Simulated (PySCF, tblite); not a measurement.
**C5H12GeO2: geometry, infrared bands and NMR shifts**

Wanted: the infrared bands and NMR shifts of C5H12GeO2 (`COC[C@@H]1[CH2][GeH2][CH2]O1`), by calculation.

Computed with tblite 0.8.0 and PySCF 2.14.0, with density-fitted response routines of our own, on a single molecule in the gas phase. Atoms are numbered from 0 throughout.

**1. The molecule as given**

20 atoms, charge 0, multiplicity 1; geometry from: force field or distance geometry start.

Bonds of the start (Å): C0–O1 1.42, O1–C2 1.41, C2–C3 1.54, C3–C4 1.54, C4–Ge5 1.91, Ge5–C6 1.93, C6–O7 1.42, O7–C3 1.40, C0–H8 1.11, C0–H9 1.11, C0–H10 1.11, C2–H11 1.11, C2–H12 1.11, C3–H13 1.11, C4–H14 1.11, C4–H15 1.11, Ge5–H16 1.55, Ge5–H17 1.55, C6–H18 1.10, C6–H19 1.11.

**2. Relaxing the molecule with GFN2-xTB**

What the job is given:

```
{"job": {"kind": "relax", "xc": "GFN2-xTB", "basis": "xTB"}, "charge": 0, "multiplicity": 1}
C      3.440600     0.130200    -0.003700
O      2.118400     0.656400     0.062300
C      1.213800    -0.415900     0.209400
C     -0.215700     0.162100     0.272400
C     -1.239800    -0.963200     0.522600
Ge    -2.886200    -0.188000    -0.071400
C     -1.870200     1.234700    -0.895200
O     -0.506400     0.854600    -0.913800
H      4.147100     0.975900    -0.103800
H      3.552300    -0.520700    -0.891100
H      3.697300    -0.422400     0.922800
H      1.402900    -0.987900     1.142900
H      1.265000    -1.098500    -0.659100
H     -0.249800     0.865900     1.136500
H     -1.024800    -1.842600    -0.112000
H     -1.294100    -1.244800     1.599600
H     -3.737600     0.337600     1.115100
H     -3.598300    -1.089900    -1.110100
H     -2.232900     1.394300    -1.922000
H     -1.986600     2.172600    -0.304400
```

Run with:

```
$ OMP_NUM_THREADS=1 python probes_run.py task.json out
```

This one command runs all jobs of the session in turn.

Log:

```text
step      E/eV     max force
  0    -730.23010    1.474
  1    -730.35621    0.580
  2    -730.40903    0.543
  3    -730.44401    0.462
  4    -730.48582    0.581
  5    -730.51381    0.369
  6    -730.53009    0.293
  7    -730.53907    0.246
  8    -730.54637    0.195
  9    -730.55147    0.126
 10    -730.55469    0.135
 11    -730.55681    0.127
 12    -730.55902    0.103
 13    -730.56139    0.134
 14    -730.56330    0.138
 15    -730.56455    0.103
 16    -730.56550    0.070
 17    -730.56648    0.077
 18    -730.56762    0.093
 19    -730.56891    0.088
 20    -730.57041    0.079
 21    -730.57215    0.109
 22    -730.57400    0.115
 23    -730.57570    0.117
 24    -730.57708    0.106
 25    -730.57812    0.083
 26    -730.57895    0.069
 27    -730.57976    0.073
 28    -730.58062    0.069
 29    -730.58150    0.073
 30    -730.58229    0.069
 31    -730.58292    0.062
 32    -730.58347    0.048
 33    -730.58396    0.056
 34    -730.58439    0.044
 35    -730.58475    0.038
 36    -730.58509    0.045
 37    -730.58545    0.044
 38    -730.58582    0.044
 39    -730.58615    0.038
 40    -730.58646    0.052
 41    -730.58683    0.059
 42    -730.58725    0.050
 43    -730.58763    0.041
 44    -730.58789    0.030
 45    -730.58808    0.029
 46    -730.58825    0.026
 47    -730.58839    0.030
 48    -730.58851    0.022
 49    -730.58860    0.021
 50    -730.58871    0.025
 51    -730.58886    0.031
 52    -730.58906    0.044
 53    -730.58930    0.046
 54    -730.58954    0.039
 55    -730.58974    0.034
 56    -730.58992    0.031
 57    -730.59010    0.028
 58    -730.59033    0.030
 59    -730.59063    0.043
 60    -730.59098    0.046
 61    -730.59133    0.041
 62    -730.59168    0.041
 63    -730.59205    0.039
 64    -730.59244    0.041
 65    -730.59272    0.055
 66    -730.59299    0.041
 67    -730.59316    0.029
 68    -730.59334    0.032
 69    -730.59344    0.027
 70    -730.59353    0.017
 71    -730.59357    0.014
 72    -730.59362    0.015
 73    -730.59366    0.019
 74    -730.59370    0.014
 75    -730.59374    0.017
 76    -730.59377    0.014
 77    -730.59380    0.013
 78    -730.59382    0.013
 79    -730.59384    0.009
```

The steps of the relaxation: (not every step is listed)

| step | energy from step 0 (eV) | largest force (eV/Å) |
| --- | --- | --- |
| 0 | 0.0000 | 1.4737 |
| 1 | -0.1261 | 0.5801 |
| 2 | -0.1789 | 0.5426 |
| 3 | -0.2139 | 0.4620 |
| 4 | -0.2557 | 0.5813 |
| 5 | -0.2837 | 0.3686 |
| 6 | -0.3000 | 0.2927 |
| 7 | -0.3090 | 0.2460 |
| 8 | -0.3163 | 0.1955 |
| 14 | -0.3332 | 0.1381 |
| 20 | -0.3403 | 0.0794 |
| 26 | -0.3488 | 0.0690 |
| 32 | -0.3534 | 0.0478 |
| 38 | -0.3557 | 0.0436 |
| 44 | -0.3578 | 0.0297 |
| 50 | -0.3586 | 0.0254 |
| 56 | -0.3598 | 0.0314 |
| 62 | -0.3616 | 0.0410 |
| 68 | -0.3632 | 0.0317 |
| 74 | -0.3636 | 0.0144 |
| 75 | -0.3636 | 0.0169 |
| 76 | -0.3637 | 0.0144 |
| 77 | -0.3637 | 0.0127 |
| 78 | -0.3637 | 0.0128 |
| 79 | -0.3637 | 0.0094 |

Close pairs (by a distance rule), those that changed most:

| bond | before (Å) | after (Å) | change (Å) |
| --- | --- | --- | --- |
| C4–Ge5 | 1.914 | 1.981 | +0.067 |
| Ge5–C6 | 1.933 | 1.996 | +0.064 |
| Ge5–H17 | 1.549 | 1.503 | -0.046 |
| Ge5–H16 | 1.552 | 1.506 | -0.046 |
| C4–H15 | 1.115 | 1.087 | -0.027 |
| C0–O1 | 1.425 | 1.403 | -0.022 |
| C0–H8 | 1.107 | 1.088 | -0.019 |
| C2–C3 | 1.543 | 1.525 | -0.018 |

The next job starts from the end point, and lists it.

**3. Vibrational analysis with GFN2-xTB**

What the job is given:

```
{"job": {"kind": "ir", "xc": "GFN2-xTB", "basis": "xTB"}, "charge": 0, "multiplicity": 1}
C      3.443528     0.173295     0.043407
O      2.123022     0.582269     0.283213
C      1.191027    -0.460147     0.138974
C     -0.218296     0.111203     0.251169
C     -1.252219    -0.947545     0.664848
Ge    -2.930953    -0.170134    -0.042918
C     -1.846942     1.234195    -0.958626
O     -0.567278     0.650708    -1.006746
H      4.072677     1.046932     0.199218
H      3.569664    -0.188679    -0.984685
H      3.746029    -0.623305     0.735931
H      1.350270    -1.219997     0.921390
H      1.295826    -0.940940    -0.844424
H     -0.198260     0.922083     0.996162
H     -1.021450    -1.892301     0.172308
H     -1.234010    -1.107774     1.740036
H     -3.895402     0.313229     1.008260
H     -3.674157    -1.106092    -0.954417
H     -2.132675     1.463657    -1.983319
H     -1.825552     2.170020    -0.382820
```

Log:

```text
mode    cm-1     km/mol
  1      46.1      0.33
  2      73.6      3.86
  3      85.7      3.94
  4     154.5      6.88
  5     226.0      2.65
  6     240.0      4.25
  7     253.1      4.38
  8     323.5      2.56
  9     379.3     11.96
 10     413.4     24.27
 11     482.4     13.14
 12     505.9      4.30
 13     545.4     21.55
 14     573.3    111.12
 15     642.2     18.61
 16     665.9     73.81
 17     788.7      1.91
 18     801.9     86.96
 19     825.0    231.30
 20     881.1     31.09
 21     959.7     15.54
 22     993.5     23.68
 23    1038.4     41.08
 24    1067.9     54.76
 25    1096.7     34.77
 26    1119.3     11.27
 27    1122.0     84.97
 28    1137.2     10.72
 29    1153.6     10.03
 30    1183.2     12.10
 31    1194.5      9.60
 32    1228.4     13.05
 33    1240.7     30.36
 34    1288.1      8.00
 35    1318.8     20.96
 36    1359.0      2.96
 37    1406.2      1.35
 38    1440.9      0.36
 39    1449.6      2.49
 40    1468.2      5.25
 41    1470.3      4.70
 42    1490.9      2.90
 43    1934.7    276.65
 44    2012.1    514.37
 45    2838.0     66.01
 46    2843.6     37.85
 47    2852.4     58.11
 48    2885.5     73.89
 49    2888.2     43.13
 50    2913.6     61.42
 51    2974.2     35.86
 52    2993.1     16.24
 53    3005.0     28.98
 54    3031.0     20.22
```

Which atoms move in the most intense modes:

| cm⁻¹ | km/mol | atoms |
| --- | --- | --- |
| 573 | 111.1 | H17 55 %, H16 24 %, C6 11 % |
| 666 | 73.8 | C4 43 %, H14 10 % |
| 802 | 87.0 | H18 18 %, H15 17 %, C4 17 %, C6 13 % |
| 825 | 231.3 | H17 48 %, H16 47 % |
| 1122 | 85.0 | O1 35 %, C0 17 %, C2 15 % |
| 1935 | 276.6 | H16 63 %, H17 36 % |
| 2012 | 514.4 | H17 63 %, H16 35 % |
| 2886 | 73.9 | H12 54 %, H10 26 % |

**4. NMR shieldings: PBE0/pcSseg-1**

The job, as its differences from that of step 3:

```diff
@@ -1,2 +1,2 @@
-{"job": {"kind": "ir", "xc": "GFN2-xTB", "basis": "xTB"}, "charge": 0, "multiplicity": 1}
+{"job": {"kind": "nmr", "xc": "PBE0", "basis": "pcSseg-1"}, "charge": 0, "multiplicity": 1}
 C      3.443528     0.173295     0.043407
```

Level: GIAO PBE0/pcSseg-1 NMR shielding, non-relativistic, gas phase.

Log:

```text
coarse grid: 73344 points
cycle   1  E = -2424.0994125410  dE =  3.230e-01  |g| = 1.114e+00  |ddm| = 3.956e+00
cycle   2  E = -2423.9231208399  dE =  1.763e-01  |g| = 1.444e+00  |ddm| = 1.924e+00
cycle   3  E = -2424.2365356981  dE = -3.134e-01  |g| = 2.171e-01  |ddm| = 1.426e+00
cycle   4  E = -2424.2441503931  dE = -7.615e-03  |g| = 7.348e-02  |ddm| = 2.012e-01
cycle   5  E = -2424.2448456625  dE = -6.953e-04  |g| = 1.330e-02  |ddm| = 6.048e-02
cycle   6  E = -2424.2448766959  dE = -3.103e-05  |g| = 5.180e-03  |ddm| = 1.293e-02
cycle   7  E = -2424.2448812060  dE = -4.510e-06  |g| = 8.202e-04  |ddm| = 3.946e-03
final grid: 155960 points
cycle   8  E = -2424.2449282704  dE =  3.303e-08  |g| = 1.175e-03  |ddm| = 2.703e-03
cycle   9  E = -2424.2449279724  dE =  2.980e-07  |g| = 1.803e-03  |ddm| = 2.155e-03
cycle  10  E = -2424.2449285079  dE = -5.356e-07  |g| = 8.353e-05  |ddm| = 1.278e-03
cycle  11  E = -2424.2449285093  dE = -1.384e-09  |g| = 2.407e-05  |ddm| = 9.439e-05
cycle  12  E = -2424.2449285094  dE = -6.548e-11  |g| = 3.148e-06  |ddm| = 1.659e-05
converged SCF energy = -2424.2449285094

GIAO shielding tensors (ppm)
atom      isotropic    diamagn.    paramagn.     s11        s22        s33       span
  0 C      125.669     241.950    -116.281     94.335     98.828    183.846     89.511
  1 O      306.956     397.862     -90.906    270.125    311.536    339.207     69.082
  2 C      103.826     246.964    -143.138     71.638     89.747    150.092     78.454
  3 C      101.003     245.739    -144.736     69.287     93.399    140.322     71.035
  4 C      169.552     251.781     -82.229    143.492    170.660    194.504     51.012
  5 Ge    1476.501    2755.271   -1278.770   1369.937   1476.138   1583.428    213.491
  6 C      124.835     245.720    -120.885     81.585    105.263    187.657    106.073
  7 O      256.831     399.727    -142.897    201.993    245.827    322.672    120.679
  8 H       27.824      27.512       0.312     23.744     25.167     34.560     10.816
  9 H       28.382      28.308       0.074     24.388     26.248     34.509     10.121
 10 H       28.479      27.719       0.760     24.684     25.986     34.768     10.083
 11 H       28.118      32.402      -4.284     23.196     29.869     31.288      8.091
 12 H       28.337      32.823      -4.486     25.170     29.501     30.340      5.169
 13 H       28.366      33.500      -5.133     24.539     26.955     33.606      9.067
 14 H       31.030      31.782      -0.753     25.098     29.967     38.024     12.926
 15 H       30.615      31.065      -0.449     25.046     28.544     38.256     13.210
 16 H       27.517      28.649      -1.133     21.169     21.437     39.944     18.775
 17 H       27.753      28.745      -0.993     21.253     21.691     40.314     19.061
 18 H       27.332      28.745      -1.412     22.309     26.081     33.607     11.297
 19 H       28.167      29.447      -1.280     21.718     27.146     35.638     13.920
```

Wall time 78 s (1 thread of Arm Neoverse N1, shared host); peak memory 1.1 GiB.

Shifts follow as δ = σ(reference) − σ, with reference shieldings (ppm) from runs at the same level and on the same kind of geometry: 1H TMS 31.72, 13C TMS 186.9, 17O H2O 336.1, 73Ge GeMe4 1331. The references are single molecules in the gas phase, so shifts against H2O, NH3, PH3, H3PO4 or CFCl3 are not on the usual liquid scales and can be off by tens of ppm. Atoms listed in one row are averaged.

| atoms | environment | σ (ppm) | δ (ppm) |
| --- | --- | --- | --- |
| C3 | sp3 CH bonded to O | 101.0 | 85.9 |
| C2 | sp3 CH2 bonded to O | 103.8 | 83.1 |
| C6 | sp3 CH2 bonded to Ge and O | 124.8 | 62.1 |
| C0 | methyl carbon bonded to O | 125.7 | 61.3 |
| C4 | sp3 CH2 bonded to Ge | 169.6 | 17.4 |
| H18 | hydrogen on an sp3 CH2 bonded to Ge and O | 27.33 | 4.38 |
| H16 | hydrogen on a germanium bonded to 2 C, in a 5-membered ring | 27.52 | 4.20 |
| H17 | hydrogen on a germanium bonded to 2 C, in a 5-membered ring | 27.75 | 3.96 |
| H11 | hydrogen on an sp3 CH2 bonded to O | 28.12 | 3.60 |
| H19 | hydrogen on an sp3 CH2 bonded to Ge and O | 28.17 | 3.55 |
| H8, H9, H10 | hydrogen on a methyl carbon bonded to O | 28.23 | 3.49 |
| H12 | hydrogen on an sp3 CH2 bonded to O | 28.34 | 3.38 |
| H13 | hydrogen on an sp3 CH bonded to O | 28.37 | 3.35 |
| H15 | hydrogen on an sp3 CH2 bonded to Ge | 30.62 | 1.10 |
| H14 | hydrogen on an sp3 CH2 bonded to Ge | 31.03 | 0.69 |
| O7 | ether oxygen | 256.8 | 79.2 |
| O1 | ether oxygen | 307.0 | 29.1 |
| Ge5 | germanium bonded to 2 C, 2 H, in a 5-membered ring | 1477 | -146 |

The run also stored atomic charges by several schemes (e):

| atoms | Mulliken | IAO | Hirshfeld | ESP fit |
| --- | --- | --- | --- | --- |
| C0 | -0.02 | -0.20 | -0.04 | -0.12 |
| O1 | -0.52 | -0.39 | -0.14 | -0.31 |
| C2 | 0.14 | -0.05 | 0.00 | -0.15 |
| C3 | 0.02 | 0.09 | 0.03 | 0.44 |
| C4 | -0.46 | -0.52 | -0.16 | -0.34 |
| Ge5 | 0.38 | 0.58 | 0.32 | 0.32 |
| C6 | -0.16 | -0.29 | -0.08 | -0.20 |
| O7 | -0.49 | -0.38 | -0.14 | -0.36 |

Mayer bond orders: C0–O1 0.94, O1–C2 0.93, C2–C3 1.00, C3–C4 0.97, C4–Ge5 0.95, Ge5–C6 0.93, C6–O7 0.90, O7–C3 0.92.

Ring of atoms C3, C4, Ge5, C6, O7: NICS(0) -7.0, NICS(1) -4.3, NICS(1)zz -3.9 ppm (means of both faces).

**5. What came out**

| quantity | value |
| --- | --- |
| strongest single infrared mode (GFN2-xTB) | 2012 cm⁻¹, 514 km/mol |
| zero-point energy (GFN2-xTB) | 99.1 kcal/mol |
| 13C shifts against TMS (PBE0/pcSseg-1) | 85.9, 83.1, 62.1, 61.3, 17.4 ppm |
| 1H shifts against TMS (PBE0/pcSseg-1, means over atoms taken as alike) | 4.38, 4.20, 3.96, 3.60, 3.55, 3.49, 3.38, 3.35, 1.10, 0.69 ppm |
| 17O shifts against H2O (PBE0/pcSseg-1) | 79.2, 29.1 ppm |
| 73Ge shifts against GeMe4 (PBE0/pcSseg-1) | -146 ppm |

What this shows: Over 79 steps the energy fell by 0.364 eV; of the close pairs, C4–Ge5 changed most, 1.914 to 1.981 Å. All 54 modes are real, so the xTB geometry is a minimum. The strongest single mode, at 2012 cm⁻¹, moves mainly H17 and H16. Unscaled tight-binding wavenumbers are off by several per cent, some by more. Its intensities can rank the bands wrongly. The most deshielded carbon is C3 (sp3 CH bonded to O), at 85.9 ppm: pulled downfield by the heteroatom. At PBE0/pcSseg-1: The largest span, 213 ppm, is at Ge5, where the paramagnetic term is -1279 ppm. Spin-orbit coupling is left out, which matters for shieldings and couplings at and beside the heavy atoms.
